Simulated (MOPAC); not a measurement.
**InH2O (SMILES [OH][InH]): PM6-DH+**

What is the vertical ionisation energy of InH2O at PM6-DH+? 

The results are computed with MOPAC 23.2.5.

11 further runs of the same task are left out: 11 set aside as unsound or not needed.

### 1 Starting point

InH2O has 4 atoms, charge 0, and is taken as a doublet. SMILES: `[OH][InH]`. The shape was relaxed beforehand at PM6-DH+.

Bond lengths: O1–In2 2.058 Å, O1–H3 0.922 Å, In2–H4 1.856 Å. Angles: O1–In2–H4 112.0°, In2–O1–H3 117.1°.

### 2 The harmonic vibrations at PM6-DH+

Input file run.mop:

```
pm6-dh+ uhf thermo force aux(precision=9) threads=1
H2InO charge 0
[OH][InH]
O     -0.293971 +1    -1.062311 +1     0.302565 +1
In     0.576569 +1     0.761286 +1    -0.087201 +1
H      0.195995 +1    -1.662654 +1     0.802072 +1
H     -0.525471 +1     1.855439 +1    -1.102708 +1
```

The run is started by

```console
$ mopac run.mop
```

run.out:

```text
MOPAC v23.2.5
PM6-DH+ CALCULATION RESULTS

 *  PM6-DH+    - CORRECT DISPERSION AND HYDROGEN BOND TERMS USING PM6-DH+
 *  UHF        - UNRESTRICTED HARTREE-FOCK CALCULATION
 *  FORCE      - FORCE CALCULATION SPECIFIED
 *  THREADS=1  - MULTI-THREADING NOT USED
 *  AUX        - OUTPUT AUXILIARY INFORMATION
 *  THERMO     - THERMODYNAMIC QUANTITIES TO BE CALCULATED
pm6-dh+ uhf thermo force aux(precision=9) threads=1
 H2InO charge 0
 [OH][InH]
   ATOM   CHEMICAL          X               Y               Z
  NUMBER   SYMBOL      (ANGSTROMS)     (ANGSTROMS)     (ANGSTROMS)

     1       O         -0.29397100  *  -1.06231100  *   0.30256500  *
     2      In          0.57656900  *   0.76128600  *  -0.08720100  *
     3       H          0.19599500  *  -1.66265400  *   0.80207200  *
     4       H         -0.52547100  *   1.85543900  *  -1.10270800  *

          CARTESIAN COORDINATES

    NO.       ATOM           X           Y           Z

     1         O         -0.2940     -1.0623      0.3026
     2        In          0.5766      0.7613     -0.0872
     3         H          0.1960     -1.6627      0.8021
     4         H         -0.5255      1.8554     -1.1027

 "Third-Generation Hydrogen-Bonding Corrections for Semiempirical QM Methods and Force Fields"

           Empirical Formula: H2 O In  =     4 atoms

      MOLECULAR POINT GROUP   :   Cs

          UHF CALCULATION, NO. OF ALPHA ELECTRONS =    6
                           NO. OF BETA  ELECTRONS =    5

          *********************************************
          *                                           *
          *                 WARNING                   *
          *                                           *
          *********************************************

          Dispersion parameters missing for Indium

          *********************************************
          *                                           *
          *              END OF WARNING               *
          *                                           *
          *********************************************

          HEAT OF FORMATION =     -12.711727 KCALS/MOLE

          CARTESIAN COORDINATE DERIVATIVES

   NUMBER  ATOM         X            Y            Z

     1       O      0.005411    -0.010115    -0.010682
     2      In      0.033696    -0.011430    -0.004455
     3       H     -0.017249     0.004614     0.010275
     4       H     -0.021856     0.016931     0.004862

 DIPOLE           X         Y         Z       TOTAL
 POINT-CHG.     4.609     0.676     0.001     4.659
 HYBRID        -1.305     0.451    -0.001     1.380
 SUM            3.305     1.126     0.001     3.491

          GRADIENT NORM =   0.05238

          MOLECULAR WEIGHT =  132.84

          ROTATIONAL CONSTANTS IN CM(-1)

          A =    4.87429432   B =    0.25714848   C =    0.24426220

           PRINCIPAL MOMENTS OF INERTIA IN UNITS OF 10**(-40)*GRAM-CM**2

          A =        5.7429   B =      108.8583   C =      114.6012

          ORIENTATION OF MOLECULE IN FORCE CALCULATION

    NO.       ATOM         X         Y         Z

     1          O      -1.7966    0.0068   -0.0000
     2         In       0.2614    0.0068   -0.0000
     3          H      -2.2159    0.8279   -0.0000
     4          H       0.9571   -1.7133    0.0043

    FIRST DERIVATIVES WILL BE USED IN THE CALCULATION OF SECOND DERIVATIVES

          ESTIMATED TIME TO COMPLETE CALCULATION =        0.19 SECONDS

    FOR POINT-GROUP Cs   THERE ARE   2 UNIQUE SYMMETRY FUNCTIONS.

 STEP:   1 TIME =     0.00 SECS, INTEGRAL =      0.00 TIME LEFT: 172799.99
 STEP:   2 TIME =     0.00 SECS, INTEGRAL =      0.01 TIME LEFT: 172799.98
 STEP:   3 TIME =     0.00 SECS, INTEGRAL =      0.01 TIME LEFT: 172799.98
 STEP:   4 TIME =     0.00 SECS, INTEGRAL =      0.01 TIME LEFT: 172799.98
 STEP:   5 TIME =     0.00 SECS, INTEGRAL =      0.02 TIME LEFT: 172799.98
 STEP:   6 TIME =     0.01 SECS, INTEGRAL =      0.02 TIME LEFT: 172799.97
 STEP:   7 TIME =     0.00 SECS, INTEGRAL =      0.03 TIME LEFT: 172799.96
 STEP:   8 TIME =     0.00 SECS, INTEGRAL =      0.03 TIME LEFT: 172799.96
 STEP:   9 TIME =     0.00 SECS, INTEGRAL =      0.04 TIME LEFT: 172799.96
 STEP:  10 TIME =     0.00 SECS, INTEGRAL =      0.04 TIME LEFT: 172799.95
 STEP:  11 TIME =     0.00 SECS, INTEGRAL =      0.04 TIME LEFT: 172799.95
 STEP:  12 TIME =     0.00 SECS, INTEGRAL =      0.05 TIME LEFT: 172799.95

(To convert to Hartree/Bohr^2, multiply by (10^(-21) x N x a0^2)/(4.184 x 627.51) =  0.0642)

           FORCE MATRIX IN MILLIDYNES/ANGSTROM

                  O  1      In  2       H  3       H  4
 ------------------------------------------------------
     O    1   5.661361
    In    2   3.807155   5.794447
     H    3   3.084435   0.499630   3.361755
     H    4   0.119167   3.122374   0.040577   3.065827

          HEAT OF FORMATION =     -12.711727 KCALS/MOLE

          ZERO POINT ENERGY       9.899 KCAL/MOL

           NORMAL COORDINATE ANALYSIS (Total motion = 1 Angstrom)

   Root No.       1         2         3         4         5         6

                 1 A"      1 A'      2 A'      3 A'      4 A'      5 A'

                 272.2     426.1     671.5     838.4    2281.0    2435.1

           1   -0.0000   -0.0150    0.4704    0.0235   -0.0004    0.0336
           2   -0.0001    0.0379    0.0340   -0.0562    0.0006   -0.0442
           3   -0.0425   -0.0001   -0.0001    0.0001   -0.0000    0.0001
           4   -0.0000   -0.0054   -0.0657   -0.0090    0.0033   -0.0001
           5   -0.0000   -0.0087   -0.0023    0.0040   -0.0081   -0.0005
           6   -0.0025    0.0000    0.0000    0.0000    0.0000    0.0000
           7    0.0000    0.0766   -0.0687    0.7297   -0.0165   -0.5349
           8    0.0014    0.0944   -0.3468    0.4448    0.0044    0.7623
           9    0.6465   -0.0002    0.0006   -0.0008    0.0001   -0.0013
          10    0.0000    0.7718    0.0888   -0.0741   -0.3572    0.0080
          11    0.0007    0.2983    0.0635   -0.0095    0.9056   -0.0100
          12    0.3086   -0.0008    0.0001   -0.0004   -0.0022   -0.0006

           MASS-WEIGHTED COORDINATE ANALYSIS (NORMAL COORDINATES)

   Root No.       1         2         3         4         5         6

                 1 A"      1 A'      2 A'      3 A'      4 A'      5 A'

                 272.2     426.1     671.5     838.4    2281.0    2435.1

           1   -0.0000   -0.0697    0.9188    0.1042   -0.0016    0.1399
           2   -0.0005    0.1758    0.0665   -0.2493    0.0023   -0.1838
           3   -0.2296   -0.0005   -0.0001    0.0003   -0.0000    0.0004
           4   -0.0000   -0.0665   -0.3439   -0.1073    0.0364   -0.0006
           5   -0.0001   -0.1085   -0.0118    0.0476   -0.0880   -0.0050
           6   -0.0358    0.0003    0.0000    0.0000    0.0002    0.0001
           7    0.0001    0.0892   -0.0337    0.8129   -0.0169   -0.5588
           8    0.0019    0.1099   -0.1700    0.4955    0.0045    0.7964
           9    0.8777   -0.0002    0.0003   -0.0009    0.0001   -0.0014
          10    0.0000    0.8986    0.0435   -0.0825   -0.3652    0.0084
          11    0.0009    0.3473    0.0311   -0.0106    0.9259   -0.0105
          12    0.4190   -0.0010    0.0001   -0.0004   -0.0023   -0.0006

          DESCRIPTION OF VIBRATIONS

 VIBRATION          1    1A"         ATOM PAIR     ENERGY CONTRIBUTION    RADIAL
 FREQUENCY           272.15         O 1 -- H 3         +51.6% ( 83.5%)      0.0%
 TRANSITION DIPOLE   0.8955         In2 -- H 3         +45.2% ( 78.2%)      0.0%
 TRAVEL (Ang.)       0.6063         In2 -- H 4          +2.9% ( 19.9%)      0.0%
 REDUCED MASS        0.6740         O 1 -- In2          +0.2% (  5.6%)      0.0%
 EFFECTIVE MASS      1.3813
 FORCE CONSTANT      0.0294

 VIBRATION          2    1A'         ATOM PAIR     ENERGY CONTRIBUTION    RADIAL
 FREQUENCY           426.14         In2 -- H 4         +80.4% ( 96.4%)      0.3%
 TRANSITION DIPOLE   0.2703         In2 -- H 3          +9.9% ( 33.8%)      8.7%
 TRAVEL (Ang.)       0.4150         O 1 -- In2          +6.2% ( 26.8%)      0.0%
 REDUCED MASS        0.9190         O 1 -- H 3          +3.4% ( 19.9%)     58.0%
 EFFECTIVE MASS      2.3066
 FORCE CONSTANT      0.0983

 VIBRATION          3    2A'         ATOM PAIR     ENERGY CONTRIBUTION    RADIAL
 FREQUENCY           671.47         O 1 -- In2         +53.1% (106.6%)     99.6%
 TRANSITION DIPOLE   2.6684         O 1 -- H 3         +36.2% ( 88.1%)      5.1%
 TRAVEL (Ang.)       0.0874         In2 -- H 3          +9.8% ( 45.9%)     97.7%
 REDUCED MASS       13.1346         In2 -- H 4          +0.9% ( 13.6%)      7.3%
 EFFECTIVE MASS     24.3771
 FORCE CONSTANT      3.4892

 VIBRATION          4    3A'         ATOM PAIR     ENERGY CONTRIBUTION    RADIAL
 FREQUENCY           838.37         O 1 -- H 3         +50.6% ( 98.1%)     11.0%
 TRANSITION DIPOLE   0.4774         In2 -- H 3         +46.7% ( 94.2%)     51.2%
 TRAVEL (Ang.)       0.2933         O 1 -- In2          +2.5% ( 21.9%)     33.7%
 REDUCED MASS        0.9350         In2 -- H 4          +0.2% (  6.1%)    100.0%
 EFFECTIVE MASS      2.3879
 FORCE CONSTANT      0.3872

 VIBRATION          5    4A'         ATOM PAIR     ENERGY CONTRIBUTION    RADIAL
 FREQUENCY          2281.04         In2 -- H 4         +99.9% (100.0%)    100.0%
 TRANSITION DIPOLE   0.1749
 TRAVEL (Ang.)       0.1721
 REDUCED MASS        0.9985
 EFFECTIVE MASS      1.1952
 FORCE CONSTANT      3.0611

 VIBRATION          6    5A'         ATOM PAIR     ENERGY CONTRIBUTION    RADIAL
 FREQUENCY          2435.14         O 1 -- H 3         +52.6% (100.0%)     97.9%
 TRANSITION DIPOLE   1.4428         In2 -- H 3         +47.2% ( 94.7%)     64.1%
 TRAVEL (Ang.)       0.1709         O 1 -- In2          +0.2% (  6.6%)     38.2%
 REDUCED MASS        0.9484
 EFFECTIVE MASS      1.3685
 FORCE CONSTANT      3.3134

      SYMMETRY NUMBER FOR POINT-GROUP Cs  =  1

          SYSTEM IS A GROUND STATE

 [OH][InH]
 H2InO charge 0

          MOLECULE IS NOT LINEAR

          THERE ARE  6 GENUINE VIBRATIONS IN THIS SYSTEM
          THIS THERMODYNAMICS CALCULATION IS LIMITED TO
          MOLECULES WHICH HAVE NO INTERNAL ROTATIONS

                    CALCULATED THERMODYNAMIC PROPERTIES
                                          *
   TEMP. (K)   PARTITION FUNCTION   H.O.F.    ENTHALPY  HEAT CAPACITY ENTROPY
                                   KCAL/MOL   CAL/MOLE    CAL/K/MOL  CAL/K/MOL

 298.00  VIB.     0.1661D+01                   585.3245     4.6165     2.9721
         ROT.     0.9548D+04                   888.2803     2.9808    21.1918
         INT.     0.1586D+05                  1473.6049     7.5973    24.1639
         TRA.     0.1480D+28                  1480.4672     4.9680    40.5621
         TOT.                      -12.712    2954.0720    12.5653    64.7261

 200.00  VIB.     0.1234D+01                   208.7069     2.9665     1.4615
         ROT.     0.5250D+04                   596.1613     2.9808    20.0031
         INT.     0.6479D+04                   804.8681     5.9473    21.4647
         TRA.     0.8138D+27                   993.6021     4.9680    38.5810
         TOT.                      -13.867    1798.4703    10.9153    60.0457

 210.00  VIB.     0.1268D+01                   239.3594     3.1630     1.6110
         ROT.     0.5649D+04                   625.9693     2.9808    20.1486
         INT.     0.7160D+04                   865.3287     6.1438    21.7596
         TRA.     0.8756D+27                  1043.2822     4.9680    38.8234
         TOT.                      -13.757    1908.6109    11.1118    60.5830

 220.00  VIB.     0.1303D+01                   271.9465     3.3534     1.7626
         ROT.     0.6057D+04                   655.7774     2.9808    20.2872
         INT.     0.7894D+04                   927.7239     6.3342    22.0498
         TRA.     0.9389D+27                  1092.9623     4.9680    39.0545
         TOT.                      -13.645    2020.6863    11.3022    61.1044

 230.00  VIB.     0.1341D+01                   306.4061     3.5375     1.9158
         ROT.     0.6474D+04                   685.5855     2.9808    20.4197
         INT.     0.8684D+04                   991.9916     6.5183    22.3355
         TRA.     0.1004D+28                  1142.6424     4.9680    39.2753
         TOT.                      -13.531    2134.6341    11.4863    61.6108

 240.00  VIB.     0.1382D+01                   342.6739     3.7150     2.0701
         ROT.     0.6901D+04                   715.3935     2.9808    20.5466
         INT.     0.9534D+04                  1058.0674     6.6958    22.6167
         TRA.     0.1070D+28                  1192.3226     4.9680    39.4868
         TOT.                      -13.415    2250.3899    11.6638    62.1035

 250.00  VIB.     0.1424D+01                   380.6841     3.8859     2.2252
         ROT.     0.7337D+04                   745.2016     2.9808    20.6683
         INT.     0.1045D+05                  1125.8857     6.8667    22.8935
         TRA.     0.1137D+28                  1242.0027     4.9680    39.6896
         TOT.                      -13.298    2367.8883    11.8348    62.5831

 260.00  VIB.     0.1469D+01                   420.3707     4.0503     2.3809
         ROT.     0.7782D+04                   775.0097     2.9808    20.7852
         INT.     0.1143D+05                  1195.3804     7.0311    23.1661
         TRA.     0.1206D+28                  1291.6828     4.9680    39.8844
         TOT.                      -13.179    2487.0631    11.9991    63.0505

 270.00  VIB.     0.1516D+01                   461.6681     4.2081     2.5367
         ROT.     0.8235D+04                   804.8177     2.9808    20.8977
         INT.     0.1248D+05                  1266.4858     7.1889    23.4344
         TRA.     0.1276D+28                  1341.3629     4.9680    40.0719
         TOT.                      -13.058    2607.8487    12.1569    63.5063

 280.00  VIB.     0.1565D+01                   504.5114     4.3595     2.6925
         ROT.     0.8697D+04                   834.6258     2.9808    21.0061
         INT.     0.1361D+05                  1339.1372     7.3403    23.6986
         TRA.     0.1348D+28                  1391.0430     4.9680    40.2526
         TOT.                      -12.936    2730.1801    12.3083    63.9512

 290.00  VIB.     0.1617D+01                   548.8374     4.5047     2.8480
         ROT.     0.9167D+04                   864.4339     2.9808    21.1107
         INT.     0.1483D+05                  1413.2713     7.4855    23.9587
         TRA.     0.1421D+28                  1440.7231     4.9680    40.4269
         TOT.                      -12.812    2853.9943    12.4535    64.3857

 300.00  VIB.     0.1672D+01                   594.5849     4.6438     3.0031
         ROT.     0.9645D+04                   894.2419     2.9808    21.2118
         INT.     0.1612D+05                  1488.8268     7.6246    24.2149
         TRA.     0.1495D+28                  1490.4032     4.9680    40.5954
         TOT.                      -12.687    2979.2300    12.5927    64.8102

 310.00  VIB.     0.1729D+01                   641.6949     4.7772     3.1576
         ROT.     0.1013D+05                   924.0500     2.9808    21.3095
         INT.     0.1751D+05                  1565.7449     7.7580    24.4671
         TRA.     0.1570D+28                  1540.0833     4.9680    40.7583
         TOT.                      -12.560    3105.8282    12.7260    65.2253

 320.00  VIB.     0.1788D+01                   690.1110     4.9051     3.3113
         ROT.     0.1063D+05                   953.8580     2.9808    21.4041
         INT.     0.1900D+05                  1643.9690     7.8859    24.7154
         TRA.     0.1647D+28                  1589.7634     4.9680    40.9160
         TOT.                      -12.432    3233.7324    12.8539    65.6314

 330.00  VIB.     0.1850D+01                   739.7796     5.0278     3.4641
         ROT.     0.1113D+05                   983.6661     2.9808    21.4959
         INT.     0.2058D+05                  1723.4457     8.0086    24.9599
         TRA.     0.1725D+28                  1639.4435     4.9680    41.0689
         TOT.                      -12.303    3362.8892    12.9766    66.0288

 340.00  VIB.     0.1914D+01                   790.6500     5.1455     3.6159
         ROT.     0.1164D+05                  1013.4742     2.9808    21.5848
         INT.     0.2228D+05                  1804.1241     8.1263    25.2008
         TRA.     0.1804D+28                  1689.1236     4.9680    41.2172
         TOT.                      -12.173    3493.2478    13.0943    66.4180

 350.00  VIB.     0.1982D+01                   842.6743     5.2586     3.7667
         ROT.     0.1215D+05                  1043.2822     2.9808    21.6712
         INT.     0.2408D+05                  1885.9565     8.2394    25.4380
         TRA.     0.1884D+28                  1738.8037     4.9680    41.3612
         TOT.                      -12.041    3624.7603    13.2074    66.7992

 360.00  VIB.     0.2052D+01                   895.8078     5.3674     3.9164
         ROT.     0.1268D+05                  1073.0903     2.9808    21.7552
         INT.     0.2601D+05                  1968.8981     8.3482    25.6716
         TRA.     0.1965D+28                  1788.4838     4.9680    41.5012
         TOT.                      -11.908    3757.3819    13.3162    67.1728

 370.00  VIB.     0.2124D+01                   950.0084     5.4721     4.0649
         ROT.     0.1321D+05                  1102.8984     2.9808    21.8369
         INT.     0.2806D+05                  2052.9067     8.4529    25.9018
         TRA.     0.2048D+28                  1838.1639     4.9680    41.6373
         TOT.                      -11.775    3891.0707    13.4209    67.5391

 380.00  VIB.     0.2200D+01                  1005.2370     5.5730     4.2122
         ROT.     0.1375D+05                  1132.7064     2.9808    21.9164
         INT.     0.3025D+05                  2137.9434     8.5538    26.1286
         TRA.     0.2131D+28                  1887.8440     4.9680    41.7698
         TOT.                      -11.640    4025.7875    13.5218    67.8983

 390.00  VIB.     0.2279D+01                  1061.4573     5.6705     4.3582
         ROT.     0.1430D+05                  1162.5145     2.9808    21.9938
         INT.     0.3257D+05                  2223.9718     8.6513    26.3520
         TRA.     0.2216D+28                  1937.5242     4.9680    41.8988
         TOT.                      -11.504    4161.4960    13.6193    68.2508

 400.00  VIB.     0.2360D+01                  1118.6355     5.7647     4.5030
         ROT.     0.1485D+05                  1192.3226     2.9808    22.0693
         INT.     0.3504D+05                  2310.9581     8.7455    26.5723
         TRA.     0.2302D+28                  1987.2043     4.9680    42.0246
         TOT.                      -11.368    4298.1624    13.7135    68.5969

   *: NOTE: HEATS OF FORMATION ARE RELATIVE TO THE
            ELEMENTS IN THEIR STANDARD STATE AT 298K
              (=  Standard Enthalpy of Formation).

            Hvib:  Zero-point energy is not included.
                   frequencies of less than zero cm-1 are not included.
            Hrot = (3/2)RT
            Htra = (3/2)RT + pV = (5/2)RT

            Heat capacity is Cp, not Cv

           FORCE CONSTANT IN CARTESIAN COORDINATES (Millidynes/A)

    ATOM   CHEMICAL       X               Y               Z
   NUMBER   SYMBOL  FORCE CONSTANT  FORCE CONSTANT  FORCE CONSTANT

      1       O        4.761968        2.370780        0.039614
      2      In        4.674526        3.005480        0.012084
      3       H        1.377418        2.344872        0.034800
      4       H        0.503055        2.662135        0.009715

 *                    *
 * JOB ENDED NORMALLY *
 *                    *

 TOTAL JOB TIME:             0.08 SECONDS

 == MOPAC DONE ==
```

Run time: 0.1 s. Hardware: 1 thread of Arm Neoverse N1, shared host.

(Continued in part 2 of 2.)
